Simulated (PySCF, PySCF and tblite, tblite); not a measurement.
# C5H6FNO2: a path driven as rotation about a bond, and NMR exchange

Aim: the barrier and rate of rotation about a bond in C5H6FNO2 (`C=CO/C=C(\F)C(N)=O`), and what it does to NMR lines.

Programs: PySCF 2.14.0 with density-fitted response routines of our own, and tblite 0.8.0. All values are computed, except where a source is named. Atoms count from 0 throughout.

### 1 The molecule as given

15 atoms, charge 0, multiplicity 1; geometry from: force field or distance geometry start.

Bonds of the start (Å): C0–C1 1.34, C0–H10 1.09, C0–H9 1.07, C1–H11 1.09, C1–O2 1.35, C3–C4 1.33, C3–H12 1.09, C4–C6 1.48, C4–F5 1.36, C6–N7 1.35, C6–O8 1.23, N7–H13 1.01, N7–H14 1.01, O2–C3 1.38.

### 2 GFN2-xTB relaxation, start minimum

Job settings and geometry (Å):

```
{"job": {"xc": "GFN2-xTB", "basis": "xTB", "kind": "relax"}, "charge": 0, "multiplicity": 1}
C      3.562000    -0.592700    -0.714400
C      2.472300    -0.169600    -0.052900
O      1.220200    -0.333100    -0.541700
C      0.139400     0.124300     0.178700
C     -1.118100    -0.005100    -0.235400
F     -1.414100    -0.575600    -1.433900
C     -2.268200     0.484400     0.550400
N     -3.476000     0.284400    -0.028000
O     -2.154300     1.016300     1.649300
H      4.545200    -0.462000    -0.300800
H      3.452900    -1.068600    -1.684900
H      2.543600     0.300600     0.926000
H      0.376300     0.574600     1.147400
H     -4.306800     0.586100     0.455100
H     -3.578800    -0.156100    -0.934200
```

Started as:

```sh
$ OMP_NUM_THREADS=1 python ens_run.py task.json out
```

The driver reads the study from task.json and runs its stages one after another.

Log:

```text
step      E/eV     max force
  0    -802.64427    1.917
  1    -802.68101    1.049
  2    -802.70263    0.277
  3    -802.70709    0.266
  4    -802.71093    0.151
  5    -802.71241    0.088
  6    -802.71331    0.094
  7    -802.71487    0.133
  8    -802.71629    0.128
  9    -802.71754    0.101
 10    -802.71835    0.065
 11    -802.71882    0.057
 12    -802.71912    0.055
 13    -802.71933    0.047
 14    -802.71948    0.032
 15    -802.71959    0.035
 16    -802.71972    0.037
 17    -802.71987    0.037
 18    -802.72000    0.023
 19    -802.72008    0.018
 20    -802.72013    0.020
 21    -802.72018    0.024
 22    -802.72025    0.025
 23    -802.72034    0.024
 24    -802.72043    0.026
 25    -802.72052    0.024
 26    -802.72062    0.030
 27    -802.72071    0.029
 28    -802.72079    0.023
 29    -802.72088    0.026
 30    -802.72100    0.032
 31    -802.72111    0.026
 32    -802.72119    0.023
 33    -802.72124    0.016
 34    -802.72128    0.021
 35    -802.72133    0.021
 36    -802.72136    0.014
 37    -802.72139    0.015
 38    -802.72142    0.016
 39    -802.72147    0.018
 40    -802.72152    0.020
 41    -802.72156    0.019
 42    -802.72159    0.017
 43    -802.72160    0.014
 44    -802.72161    0.008
 45    -802.72162    0.005
 46    -802.72162    0.004
 47    -802.72162    0.003
 48    -802.72162    0.003
```

Gain 0.077 eV; displacement 0.05 Å root mean square.

### 3 Relaxed scan, rotation

Job settings and geometry (Å):

```
{"job": {"xc": "GFN2-xTB", "basis": "xTB", "coordinate": [["t", [4, 6, 7, 13], 0.25], ["t", [4, 6, 7, 14], 0.25], ["t", [8, 6, 7, 13], 0.25], ["t", [8, 6, 7, 14], 0.25]], "kind": "drive"}, "charge": 0, "multiplicity": 1}
C      3.536293    -0.575454    -0.685739
C      2.454663    -0.171987    -0.040970
O      1.210720    -0.341956    -0.569941
C      0.157723     0.086664     0.129917
C     -1.113979    -0.018859    -0.276304
F     -1.438167    -0.587140    -1.467369
C     -2.239052     0.476574     0.546508
N     -3.459219     0.295222    -0.002990
O     -2.060552     1.001933     1.627789
H      4.511744    -0.437534    -0.261590
H      3.465104    -1.050051    -1.647383
H      2.490034     0.310043     0.930702
H      0.323805     0.554835     1.095517
H     -4.269506     0.608849     0.502539
H     -3.574026    -0.143150    -0.899893
```

Log:

```text
point  coordinate     E/eV
  0    -75.800     -802.67726
  1    -61.400     -802.55351
  2    -46.700     -802.37781
  3    -31.500     -802.19115
  4    -15.900     -802.04460
  5      0.000     -801.98858
  6     15.900     -802.04496
  7     31.500     -802.19036
  8     46.700     -802.37495
  9     61.400     -802.54867
 10     75.800     -802.67059
 11     90.000     -802.71415
```

The highest point is number 5, 15.9 kcal/mol above the first.

### 4 Nudged elastic band, leg 1

Changed since step 3:

```diff
@@ -1,2 +1,2 @@
-{"job": {"xc": "GFN2-xTB", "basis": "xTB", "coordinate": [["t", [4, 6, 7, 13], 0.25], ["t", [4, 6, 7, 14], 0.25], ["t", [8, 6, 7, 13], 0.25], ["t", [8, 6, 7, 14], 0.25]], "kind": "drive"}, "charge": 0, "multiplicity": 1}
+{"job": {"xc": "GFN2-xTB", "basis": "xTB", "kind": "neb"}, "charge": 0, "multiplicity": 1}
 C      3.536293    -0.575454    -0.685739
```

Log:

```text
image   E - E0 / eV
  0       0.0000
  1       0.1944
  2       0.5916
  3       0.7341
  4       0.3615
  5       0.0529
  6       0.0000
```

The highest point is number 3, 16.9 kcal/mol above the first.

### 5 Saddle search, leg 1

Job settings and geometry (Å):

```
{"job": {"xc": "GFN2-xTB", "basis": "xTB", "kind": "saddle"}, "charge": 0, "multiplicity": 1}
C      3.563320    -0.538623    -0.613646
C      2.483816    -0.134483     0.035118
O      1.248467    -0.226863    -0.532474
C      0.177294     0.083630     0.191192
C     -1.082764     0.020988    -0.284215
F     -1.318678    -0.345907    -1.558804
C     -2.248025     0.322451     0.548399
N     -3.476572     0.244587    -0.166822
O     -2.155002     0.597687     1.724300
H      4.535934    -0.459428    -0.168107
H      3.490729    -0.956021    -1.601688
H      2.512973     0.285712     1.035295
H      0.312385     0.398373     1.222169
H     -3.954990     1.140040    -0.112285
H     -4.088886    -0.432144     0.281567
```

Log:

```text
step      E/eV     max force
  0    -801.98756   0.0340
  1    -801.99234   0.1706
  2    -801.99066   0.0440
  3    -801.99223   0.0311
  4    -801.99306   0.0705
  5    -801.99277   0.0086
  6    -801.99318   0.0101
  7    -801.99329   0.0147
  8    -801.99330   0.0000
lowest wavenumbers (cm-1): -488.7 60.6 89.4 90.9 134.6 212.2
```

Point group Cs; 1 imaginary mode, 489i cm⁻¹, carried by H14, H13. Steps downhill from it reached both ends.

### 6 Saddle search, other pyramid

Job settings and geometry (Å):

```
{"job": {"xc": "GFN2-xTB", "basis": "xTB", "kind": "saddle"}, "charge": 0, "multiplicity": 1}
C      3.574921    -0.493134    -0.613593
C      2.473778    -0.185183     0.051165
O      1.247148    -0.277082    -0.535507
C      0.169986     0.043082     0.174053
C     -1.089956    -0.009587    -0.302073
F     -1.340464    -0.402213    -1.565581
C     -2.237112     0.356225     0.530379
N     -3.483280     0.236776    -0.146813
O     -2.114120     0.721423     1.678946
H      4.537838    -0.418828    -0.146682
H      3.531454    -0.824488    -1.635166
H      2.477928     0.152556     1.082598
H      0.297482     0.369044     1.202669
H     -3.598568    -0.718122    -0.476722
H     -3.472805     0.820340    -0.979468
```

Log:

```text
step      E/eV     max force
  0    -801.91815   0.9006
  1    -801.94375   0.0401
  2    -801.94381   0.0037
  3    -801.94382   0.0014
lowest wavenumbers (cm-1): -459.4 60.8 88.1 91.1 134.6 216.3
```

Point group Cs; 1 imaginary mode, 459i cm⁻¹, carried by H14, H13. Steps downhill from it reached both ends.

### 7 Shieldings, start: PBE0/pcSseg-1

Job settings and geometry (Å):

```
{"job": {"kind": "nmr", "xc": "PBE0", "basis": "pcSseg-1", "pop": false}, "charge": 0, "multiplicity": 1}
C      3.536293    -0.575454    -0.685739
C      2.454663    -0.171987    -0.040970
O      1.210720    -0.341956    -0.569941
C      0.157723     0.086664     0.129917
C     -1.113979    -0.018859    -0.276304
F     -1.438167    -0.587140    -1.467369
C     -2.239052     0.476574     0.546508
N     -3.459219     0.295222    -0.002990
O     -2.060552     1.001933     1.627789
H      4.511744    -0.437534    -0.261590
H      3.465104    -1.050051    -1.647383
H      2.490034     0.310043     0.930702
H      0.323805     0.554835     1.095517
H     -4.269506     0.608849     0.502539
H     -3.574026    -0.143150    -0.899893
```

Log:

```text
coarse grid: 13472 points
cycle   1  E = -498.2783633548  dE =  1.695e+00  |g| = 1.008e+00  |ddm| = 3.621e+00
cycle   2  E = -497.6811873225  dE =  5.972e-01  |g| = 1.999e+00  |ddm| = 3.227e+00
cycle   3  E = -498.4552058310  dE = -7.740e-01  |g| = 2.883e-01  |ddm| = 2.555e+00
cycle   4  E = -498.4693027390  dE = -1.410e-02  |g| = 1.187e-01  |ddm| = 2.991e-01
cycle   5  E = -498.4717959548  dE = -2.493e-03  |g| = 2.598e-02  |ddm| = 9.484e-02
cycle   6  E = -498.4719518676  dE = -1.559e-04  |g| = 7.114e-03  |ddm| = 2.720e-02
cycle   7  E = -498.4719598809  dE = -8.013e-06  |g| = 3.745e-03  |ddm| = 7.681e-03
cycle   8  E = -498.4719627008  dE = -2.820e-06  |g| = 7.060e-04  |ddm| = 3.207e-03
final grid: 133288 points
cycle   9  E = -498.5498088711  dE = -1.815e-05  |g| = 1.513e-02  |ddm| = 3.195e-02
cycle  10  E = -498.5497065910  dE =  1.023e-04  |g| = 2.798e-02  |ddm| = 3.102e-02
cycle  11  E = -498.5498496751  dE = -1.431e-04  |g| = 2.863e-03  |ddm| = 2.248e-02
cycle  12  E = -498.5498513629  dE = -1.688e-06  |g| = 4.962e-04  |ddm| = 2.509e-03
cycle  13  E = -498.5498514039  dE = -4.099e-08  |g| = 1.378e-04  |ddm| = 4.938e-04
cycle  14  E = -498.5498514074  dE = -3.502e-09  |g| = 4.314e-05  |ddm| = 1.278e-04
cycle  15  E = -498.5498514077  dE = -3.677e-10  |g| = 1.628e-05  |ddm| = 4.652e-05
converged SCF energy = -498.5498514077

GIAO shielding tensors (ppm)
atom      isotropic    diamagn.    paramagn.     s11        s22        s33       span
  0 C       86.208     254.419    -168.211    -17.248    109.511    166.361    183.609
  1 C       28.850     252.811    -223.961    -71.934     72.918     85.566    157.500
  2 O      150.554     397.678    -247.124     51.889    102.805    296.969    245.080
  3 C       43.877     256.599    -212.722    -30.675     59.730    102.575    133.250
  4 C       41.367     251.073    -209.706    -24.081     65.972     82.209    106.290
  5 F      341.949     475.655    -133.706    281.354    326.142    418.353    136.999
  6 C       23.786     247.286    -223.500    -65.460     40.904     95.913    161.372
  7 N      160.035     320.905    -160.870     65.862    177.029    237.214    171.352
  8 O      -26.283     404.464    -430.747   -269.012   -149.147    339.310    608.322
  9 H       27.018      27.307      -0.289     25.105     26.059     29.889      4.783
 10 H       26.585      30.925      -4.340     24.161     24.919     30.673      6.512
 11 H       25.070      30.624      -5.554     22.915     23.980     28.317      5.402
 12 H       24.494      33.340      -8.846     20.997     23.109     29.376      8.379
 13 H       27.129      27.525      -0.396     22.900     23.227     35.260     12.360
 14 H       26.034      32.366      -6.332     19.956     27.027     31.120     11.164
```

Wall time 21 s (1 thread of INTEL XEON PLATINUM 8581C at 2.10GHz, shared host); peak memory 0.82 GiB.

This run: HOMO -6.72 eV, LUMO -0.89 eV; dipole 1.02 D.

### 8 Shieldings, saddle of leg 1: PBE0/pcSseg-1

Job settings and geometry (Å):

```
{"job": {"kind": "nmr", "xc": "PBE0", "basis": "pcSseg-1", "pop": false}, "charge": 0, "multiplicity": 1}
C      3.574921    -0.493134    -0.613593
C      2.473778    -0.185183     0.051165
O      1.247148    -0.277082    -0.535507
C      0.169986     0.043082     0.174053
C     -1.089956    -0.009587    -0.302073
F     -1.340464    -0.402213    -1.565581
C     -2.237112     0.356225     0.530379
N     -3.483280     0.236776    -0.146813
O     -2.114120     0.721423     1.678946
H      4.537838    -0.418828    -0.146682
H      3.531454    -0.824488    -1.635166
H      2.477928     0.152556     1.082598
H      0.297482     0.369044     1.202669
H     -3.959942     1.134933    -0.138582
H     -4.085662    -0.403525     0.364187
```

Log:

```text
coarse grid: 13472 points
cycle   1  E = -498.2445636062  dE =  1.660e+00  |g| = 1.014e+00  |ddm| = 3.593e+00
cycle   2  E = -497.6961288451  dE =  5.484e-01  |g| = 1.950e+00  |ddm| = 2.755e+00
cycle   3  E = -498.4273252006  dE = -7.312e-01  |g| = 2.688e-01  |ddm| = 2.087e+00
cycle   4  E = -498.4398864551  dE = -1.256e-02  |g| = 1.132e-01  |ddm| = 3.158e-01
cycle   5  E = -498.4420451028  dE = -2.159e-03  |g| = 2.612e-02  |ddm| = 8.947e-02
cycle   6  E = -498.4421737342  dE = -1.286e-04  |g| = 8.808e-03  |ddm| = 2.609e-02
cycle   7  E = -498.4421866096  dE = -1.288e-05  |g| = 2.884e-03  |ddm| = 7.708e-03
cycle   8  E = -498.4421881687  dE = -1.559e-06  |g| = 1.303e-03  |ddm| = 2.998e-03
final grid: 133288 points
cycle   9  E = -498.5201571769  dE = -1.876e-05  |g| = 1.476e-02  |ddm| = 2.821e-02
cycle  10  E = -498.5200611226  dE =  9.605e-05  |g| = 2.729e-02  |ddm| = 2.985e-02
cycle  11  E = -498.5201962208  dE = -1.351e-04  |g| = 3.014e-03  |ddm| = 2.127e-02
cycle  12  E = -498.5201979127  dE = -1.692e-06  |g| = 4.566e-04  |ddm| = 2.307e-03
cycle  13  E = -498.5201979456  dE = -3.287e-08  |g| = 1.613e-04  |ddm| = 4.627e-04
cycle  14  E = -498.5201979502  dE = -4.640e-09  |g| = 5.583e-05  |ddm| = 1.572e-04
cycle  15  E = -498.5201979509  dE = -6.502e-10  |g| = 1.770e-05  |ddm| = 5.874e-05
converged SCF energy = -498.5201979509

GIAO shielding tensors (ppm)
atom      isotropic    diamagn.    paramagn.     s11        s22        s33       span
  0 C       84.130     254.383    -170.253    -20.219    106.126    166.483    186.702
  1 C       29.251     253.023    -223.772    -71.428     73.418     85.763    157.191
  2 O      136.983     397.678    -260.695     34.606     81.134    295.208    260.603
  3 C       39.328     257.374    -218.046    -33.207     50.581    100.610    133.816
  4 C       38.883     249.368    -210.485    -25.471     57.571     84.548    110.019
  5 F      321.619     473.821    -152.202    258.271    302.569    404.017    145.745
  6 C        1.230     247.417    -246.187    -91.417     13.917     81.190    172.607
  7 N      197.410     311.423    -114.013    146.612    197.836    247.782    101.170
  8 O     -218.353     405.590    -623.944   -604.468   -358.880    308.289    912.757
  9 H       26.887      27.218      -0.331     24.952     25.990     29.719      4.767
 10 H       26.440      30.853      -4.413     23.992     24.825     30.504      6.512
 11 H       25.006      30.645      -5.639     22.887     23.923     28.209      5.322
 12 H       24.289      33.743      -9.453     20.895     23.180     28.793      7.898
 13 H       29.836      26.597       3.239     25.111     25.985     38.412     13.301
 14 H       29.836      26.597       3.239     25.111     25.984     38.412     13.301
```

Run time: 21 s. Hardware: 1 thread of INTEL XEON PLATINUM 8581C at 2.10GHz, shared host; peak memory 0.84 GiB.

In short: HOMO -6.82 eV, LUMO -1.76 eV; dipole 1.67 D.

### 9 Single-point energy: PBE0/pcSseg-1

Job settings and geometry (Å):

```
{"job": {"kind": "sp", "xc": "PBE0", "basis": "pcSseg-1", "pop": false}, "charge": 0, "multiplicity": 1}
C      3.596548    -0.493041    -0.607530
C      2.492645    -0.186464     0.052517
O      1.267949    -0.279794    -0.540410
C      0.187916     0.039427     0.166027
C     -1.069093    -0.012448    -0.306789
F     -1.329645    -0.407426    -1.580097
C     -2.246532     0.350544     0.509839
N     -3.509881     0.243553    -0.131453
O     -2.132709     0.714861     1.652022
H      4.557103    -0.417754    -0.136013
H      3.558872    -0.824187    -1.629465
H      2.490466     0.150990     1.083804
H      0.308578     0.366013     1.195245
H     -3.661776    -0.708735    -0.452245
H     -3.536211     0.835270    -0.957246
```

Log:

```text
coarse grid: 13472 points
cycle   1  E = -498.2384636747  dE =  1.655e+00  |g| = 1.024e+00  |ddm| = 3.611e+00
cycle   2  E = -497.6434419087  dE =  5.950e-01  |g| = 2.010e+00  |ddm| = 3.106e+00
cycle   3  E = -498.4282221348  dE = -7.848e-01  |g| = 2.562e-01  |ddm| = 2.381e+00
cycle   4  E = -498.4389295003  dE = -1.071e-02  |g| = 1.170e-01  |ddm| = 2.831e-01
cycle   5  E = -498.4412539696  dE = -2.324e-03  |g| = 2.483e-02  |ddm| = 9.554e-02
cycle   6  E = -498.4413825457  dE = -1.286e-04  |g| = 7.411e-03  |ddm| = 2.376e-02
cycle   7  E = -498.4413916524  dE = -9.107e-06  |g| = 2.426e-03  |ddm| = 6.736e-03
final grid: 133288 points
cycle   8  E = -498.5196365052  dE = -6.249e-06  |g| = 1.767e-02  |ddm| = 3.157e-02
cycle   9  E = -498.5194896467  dE =  1.469e-04  |g| = 3.332e-02  |ddm| = 3.546e-02
cycle  10  E = -498.5196918755  dE = -2.022e-04  |g| = 3.100e-03  |ddm| = 2.517e-02
cycle  11  E = -498.5196937264  dE = -1.851e-06  |g| = 4.070e-04  |ddm| = 2.606e-03
cycle  12  E = -498.5196937506  dE = -2.416e-08  |g| = 1.833e-04  |ddm| = 4.468e-04
cycle  13  E = -498.5196937563  dE = -5.675e-09  |g| = 7.274e-05  |ddm| = 1.840e-04
cycle  14  E = -498.5196937574  dE = -1.118e-09  |g| = 1.632e-05  |ddm| = 7.362e-05
cycle  15  E = -498.5196937574  dE = -5.468e-11  |g| = 6.878e-06  |ddm| = 1.749e-05
converged SCF energy = -498.5196937574
```

Run time: 10 s. Hardware: 1 thread of INTEL XEON PLATINUM 8581C at 2.10GHz, shared host; peak memory 0.64 GiB.

This run: HOMO -6.95 eV, LUMO -1.68 eV; dipole 3.05 D.

### 10 Kinetics and line shapes

Job settings and geometry (Å):

```
{"job": {"smiles": "C=CO/C=C(\\F)C(N)=O", "charge": 0, "mult": 1, "motion": "rotation", "what": "amide", "atoms": [6, 7], "drives": [{"terms": [["t", [4, 6, 7, 13], 0.25], ["t", [4, 6, 7, 14], 0.25], ["t", [8, 6, 7, 13], 0.25], ["t", [8, 6, 7, 14], 0.25]], "by": 180, "n": 12}], "flip": [6, 7], "study": "path", "level": {"kind": "nmr", "xc": "PBE0", "basis": "pcSseg-1"}, "fields": [100, 250, 400], "first": 4, "seed": 848, "kind": "path"}, "charge": 0, "multiplicity": 1}
C      3.536293    -0.575454    -0.685739
C      2.454663    -0.171987    -0.040970
O      1.210720    -0.341956    -0.569941
C      0.157723     0.086664     0.129917
C     -1.113979    -0.018859    -0.276304
F     -1.438167    -0.587140    -1.467369
C     -2.239052     0.476574     0.546508
N     -3.459219     0.295222    -0.002990
O     -2.060552     1.001933     1.627789
H      4.511744    -0.437534    -0.261590
H      3.465104    -1.050051    -1.647383
H      2.490034     0.310043     0.930702
H      0.323805     0.554835     1.095517
H     -4.269506     0.608849     0.502539
H     -3.574026    -0.143150    -0.899893
```

Log:

```text
stationary points (kcal/mol above the start)
  n  kind          group   xTB      DFT    lowest mode
  0  minimum      Cs       0.00     0.00      62.5
  1  saddle       Cs      16.80    18.63    -488.7
  2  saddle       Cs      17.94    18.89    -459.4
  3  minimum      Cs       0.00     0.00      62.5

GFN2-xTB energies: T/K, barrier G, reaction G (kcal/mol), k forward, k back (1/s)
 150.00    16.31     0.00   1.11e-11   1.12e-11
 200.00    16.34     0.00   1.24e-05   1.25e-05
 250.00    16.39     0.00     0.0548      0.055
 298.15    16.46     0.00       12.6       12.6
 350.00    16.55     0.00        828        830
 400.00    16.65     0.00   1.69e+04   1.69e+04
 500.00    16.90     0.00   1.16e+06   1.16e+06

PBE0/pcSseg-1 + D3(BJ) energies: T/K, barrier G, reaction G (kcal/mol), k forward, k back (1/s)
 150.00    18.15     0.00   3.55e-14   3.57e-14
 200.00    18.18     0.00   1.89e-07    1.9e-07
 250.00    18.23     0.00    0.00208    0.00208
 298.15    18.29     0.00      0.848       0.85
 350.00    18.38     0.00       86.4       86.6
 400.00    18.49     0.00    2.4e+03    2.4e+03
 500.00    18.74     0.00    2.5e+05   2.51e+05
```

Barriers by level (kcal/mol; entropies in cal/(mol K)). Zero-point and thermal terms come from xTB in every row. ΔG‡ leaves symmetry out; the rate counts equivalent paths (a factor of 2) and all 2 saddles; effective ΔG‡, where given, is the barrier that would give that rate by Eyring's equation alone:

```tsv
level	ΔE‡	with zero-point	ΔH‡	ΔS‡	ΔG‡ (298 K)	ΔE of reaction	k at 298 K (1/s)	effective ΔG‡
GFN2-xTB	16.80	16.29	15.97	-1.6	16.46	0.00	13	15.95
PBE0/pcSseg-1 + D3(BJ)	18.63	18.13	17.81	-1.6	18.29	0.00	0.85	17.55
```

Sites that the driver pairs across this motion, and where their lines would merge (no couplings; faster rotations or exchange between molecules can average them sooner):

```tsv
nucleus	sites: shielding (ppm)	proton frequency (MHz)	spread (Hz)	coalescence (K)	lines at 298 K
$^{1}$H	H13: 27.13; H14: 26.03	100	110	364	2
$^{1}$H	H13: 27.13; H14: 26.03	250	274	378	2
$^{1}$H	H13: 27.13; H14: 26.03	400	438	385	2
```

### 11 Summary of results

```
                        quantity                               value
barrier (PBE0/pcSseg-1 + D3(BJ))  ΔE‡ 18.6, ΔG‡(298 K) 18.3 kcal/mol
              barrier (GFN2-xTB)                   ΔE‡ 16.8 kcal/mol
                   rate at 298 K                            0.85 s⁻¹
                 end of the path   the start, renumbered or mirrored
      coalescence of $^{1}$H H13                    385 K at 400 MHz
```

In words: The barrier is 18.6 kcal/mol at the DFT level (xTB: 16.8); with thermal terms and the count of paths the DFT value gives a rate of 0.85 s⁻¹ at 298 K. An error of 1.4 kcal/mol changes that rate tenfold. The $^{1}$H lines of H13 and its partners, 438 Hz apart at 400 MHz, merge at 385 K, so by this path alone the exchange at 298 K is slow for them; other paths were not followed.

Hardware used for the timed runs behind this: one thread of Intel Xeon Platinum 8581C. The machines were shared with other jobs.
